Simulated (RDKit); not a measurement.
# SiH2Br2 (dibromosilane) at 3 levels

Wanted: a comparison of 3 runs (MMFF94, UFF, extended Hückel) of SiH2Br2 (dibromosilane). The job is set up through a Python script.

Program for the calculation: RDKit 2026.09.1.

2 further runs of the same task are left out: 2 set aside as unsound or not needed.

### Step 1. The system as given

SiH2Br2 has 5 atoms, charge 0, and is taken as a singlet. As SMILES, `Br[SiH2]Br`. The coordinates come from a PBE0-D4/def2-TZVP relaxation.

Bond lengths: Br1–Si2 2.207 Å, Si2–Br3 2.207 Å, Si2–H4 1.476 Å, Si2–H5 1.476 Å. Angles: Br1–Si2–Br3 110.8°, Br1–Si2–H4 108.4°, Br1–Si2–H5 108.4°, Br3–Si2–H4 108.4°, Br3–Si2–H5 108.4°, H4–Si2–H5 112.5°.

### Step 2. A single-point energy at MMFF94 (run 1)

mol.xyz reads:

```xyz
5

Br    -1.672690    -1.239290     0.362310
Si     0.158230    -0.046290     0.054680
Br    -0.295570     1.814160    -1.042010
H      1.103430    -0.843230    -0.751710
H      0.706590     0.314640     1.376730
```

ff.py reads:

```python
import json
import numpy as np
from rdkit import Chem
from rdkit.Chem import AllChem
from rdkit.Chem import rdDetermineBonds

molecule = Chem.MolFromXYZFile("mol.xyz")
rdDetermineBonds.DetermineBonds(molecule, charge=0)
print("perceived SMILES:", Chem.MolToSmiles(Chem.RemoveHs(molecule)))
symbols = [a.GetSymbol() for a in molecule.GetAtoms()]
start = molecule.GetConformer().GetPositions().copy()

props = AllChem.MMFFGetMoleculeProperties(molecule, mmffVariant="MMFF94")
ff = AllChem.MMFFGetMoleculeForceField(molecule, props)
e = ff.CalcEnergy()
g = np.array(ff.CalcGrad()).reshape(-1, 3)
print(f"MMFF94 energy {e:.5f} kcal/mol, gradient norm {np.linalg.norm(g):.4f} kcal/mol/angstrom")
print("atom  type  charge   gradient")
for i, a in enumerate(symbols):
    print(f"{a:<2}{i + 1:<3} {props.GetMMFFAtomType(i):4d} {props.GetMMFFPartialCharge(i):8.4f}  " + " ".join(f"{c:9.4f}" for c in g[i]))
names = ["Bond", "Angle", "StretchBend", "Oop", "Torsion", "VdW", "Ele"]
terms = []
for name in names:
    for other in names:
        getattr(props, f"SetMMFF{other}Term")(other == name)
    terms.append(AllChem.MMFFGetMoleculeForceField(molecule, props).CalcEnergy())
    print(f"{name:<12} {terms[-1]:11.5f} kcal/mol")
json.dump(dict(symbols=symbols, start=start.tolist(), energy=e, gradient=g.tolist(), charges_other=[props.GetMMFFPartialCharge(i) for i in range(len(symbols))], atom_types=[str(props.GetMMFFAtomType(i)) for i in range(len(symbols))], energy_term_names=names, energy_terms=terms), open("results.json", "w"))
```

Run with:

```bash
$ python ff.py
```

The log of the run:

```text
perceived SMILES: Br[SiH2]Br
MMFF94 energy 0.18739 kcal/mol, gradient norm 6.3073 kcal/mol/angstrom
atom  type  charge   gradient
Br1     13  -0.3320     2.0427   -0.5563    0.6836
Si2     19   1.0640     1.9126   -0.5578    0.6593
Br3     13  -0.3320     2.0211   -0.6459    0.7283
H 4      5  -0.2000    -3.2123    1.5339    0.1662
H 5      5  -0.2000    -2.7641    0.2262   -2.2374
Bond             0.04555 kcal/mol
Angle            0.15914 kcal/mol
StretchBend     -0.01730 kcal/mol
Oop              0.00000 kcal/mol
Torsion          0.00000 kcal/mol
VdW              0.00000 kcal/mol
Ele              0.00000 kcal/mol
```

It took 0.22 s on 1 thread of Arm Neoverse V1, shared host.

### Step 3. A single-point energy at UFF (run 2)

mol.sdf reads:

```

     RDKit          3D

  5  4  0  0  0  0  0  0  0  0999 V2000
   -1.6727   -1.2393    0.3623 Br  0  0  0  0  0  0  0  0  0  0  0  0
    0.1582   -0.0463    0.0547 Si  0  0  0  0  0  4  0  0  0  0  0  0
   -0.2956    1.8142   -1.0420 Br  0  0  0  0  0  0  0  0  0  0  0  0
    1.1034   -0.8432   -0.7517 H   0  0  0  0  0  0  0  0  0  0  0  0
    0.7066    0.3146    1.3767 H   0  0  0  0  0  0  0  0  0  0  0  0
  2  1  1  0
  3  2  1  0
  4  2  1  0
  5  2  1  0
M  END
$$$$
```

job.py reads:

```python
# UFF energy with RDKit
import json
import numpy as np
from rdkit import Chem
from rdkit.Chem import AllChem

molecule = Chem.MolFromMolFile("mol.sdf", removeHs=False)
symbols = [a.GetSymbol() for a in molecule.GetAtoms()]
start = molecule.GetConformer().GetPositions().copy()

ff = AllChem.UFFGetMoleculeForceField(molecule)
e = ff.CalcEnergy()
g = np.array(ff.CalcGrad()).reshape(-1, 3)
print(f"UFF energy {e:.5f} kcal/mol, gradient norm {np.linalg.norm(g):.4f} kcal/mol/angstrom")
json.dump(dict(symbols=symbols, start=start.tolist(), energy=e, gradient=g.tolist()), open("results.json", "w"))
```

Run with:

```bash
$ python job.py
```

The log of the run:

```text
UFF energy 0.91916 kcal/mol, gradient norm 31.1974 kcal/mol/angstrom
```

Run time: 0.2 s. Hardware: 1 thread of Arm Neoverse V1, shared host.

### Step 4. The charge distribution at extended Hückel (run 3)

mol.xyz is that of step 2.

job.py reads:

```python
# eht eht with RDKit
import json
import numpy as np
from rdkit import Chem
from rdkit.Chem import AllChem
from rdkit.Chem import rdDetermineBonds
from rdkit.Chem import rdEHTTools

m = Chem.MolFromXYZFile("mol.xyz")
symbols = [a.GetSymbol() for a in m.GetAtoms()]
start = m.GetConformer().GetPositions().copy()

ok, res = rdEHTTools.RunMol(m, keepOverlapAndHamiltonianMatrices=True)
if not ok:
    raise RuntimeError("the extended Hueckel run failed")
eps = np.array(res.GetOrbitalEnergies())
nel = res.numElectrons
homo = (nel + 1) // 2 - 1
print(f"{res.numOrbitals} orbitals, {nel} valence electrons, sum of one-electron energies {res.totalEnergy:.4f} eV")
for i in range(max(0, homo - 8), min(len(eps), homo + 4)):
    print(f"{i + 1:4d} {eps[i]:10.4f} eV", "(HOMO)" if i == homo else "(LUMO)" if i == homo + 1 else "")
q = np.array(res.GetAtomicCharges())
print("Mulliken charges:", " ".join(f"{a}{i + 1}={c:+.3f}" for i, (a, c) in enumerate(zip(symbols, q))))
op = res.GetReducedOverlapPopulationMatrix()
pairs = [(k, i, op[i * (i + 1) // 2 + k]) for i in range(len(symbols)) for k in range(i) if abs(op[i * (i + 1) // 2 + k]) > 0.1]
print("reduced overlap populations above 0.1")
for k, i, p in pairs:
    print(f"  {symbols[k]}{k + 1}-{symbols[i]}{i + 1} {p:7.3f}")
json.dump(dict(symbols=symbols, start=start.tolist(), energy=res.totalEnergy * 23.060548, homo=eps[homo], lumo=eps[homo + 1] if homo + 1 < len(eps) else None, orbital_energies=eps.round(4).tolist(), charges_mulliken=q.tolist(), bond_orders=[[k + 1, i + 1, round(p, 4)] for k, i, p in pairs], nel=nel), open("results.json", "w"))
```

Run with:

```bash
$ python job.py
```

The log of the run:

```text
14 orbitals, 20 valence electrons, sum of one-electron energies -320.8604 eV
   2   -22.6636 eV
   3   -18.4725 eV
   4   -15.2573 eV
   5   -14.2455 eV
   6   -13.7755 eV
   7   -13.0421 eV
   8   -12.9851 eV
   9   -12.8698 eV
  10   -12.7682 eV (HOMO)
  11     5.4959 eV (LUMO)
  12     6.7975 eV
  13     7.1459 eV
Mulliken charges: Br1=-0.330 Si2=+1.165 Br3=-0.330 H4=-0.253 H5=-0.253
reduced overlap populations above 0.1
  Br1-Si2   0.706
  Si2-Br3   0.706
  Si2-H4   0.714
  Si2-H5   0.714
```

It took 0.2 s on 1 thread of Arm Neoverse V1, shared host.

Atomic charges (e):

| atom | Mulliken |
| --- | --- |
| Br1 | -0.330 |
| Si2 | +1.165 |
| Br3 | -0.330 |
| H4 | -0.253 |
| H5 | -0.253 |

### Step 5. The series

| run | level | task | energy (Eh) | largest force (eV/Å) | wall time |
| --- | --- | --- | --- | --- | --- |
| 1 | MMFF94 | energy | 0.000299 | 0.155 | 0.22 s |
| 2 | UFF | energy | 0.001465 | 0.883 | 0.2 s |
| 3 | extended Hückel | properties | -11.791401 | – | 0.2 s |

### Step 6. What came out

| quantity | value |
| --- | --- |
| run 3: sum of orbital energies | -11.79140 Eh |
| run 3: HOMO energy | -12.77 eV |
| run 3: LUMO energy | 5.50 eV |
| run 3: HOMO–LUMO gap | 18.26 eV |

What this shows: Force-field and semi-empirical energies have zeros of their own, so their totals don't compare. All runs together took 0.62 s, the longest 0.22 s.
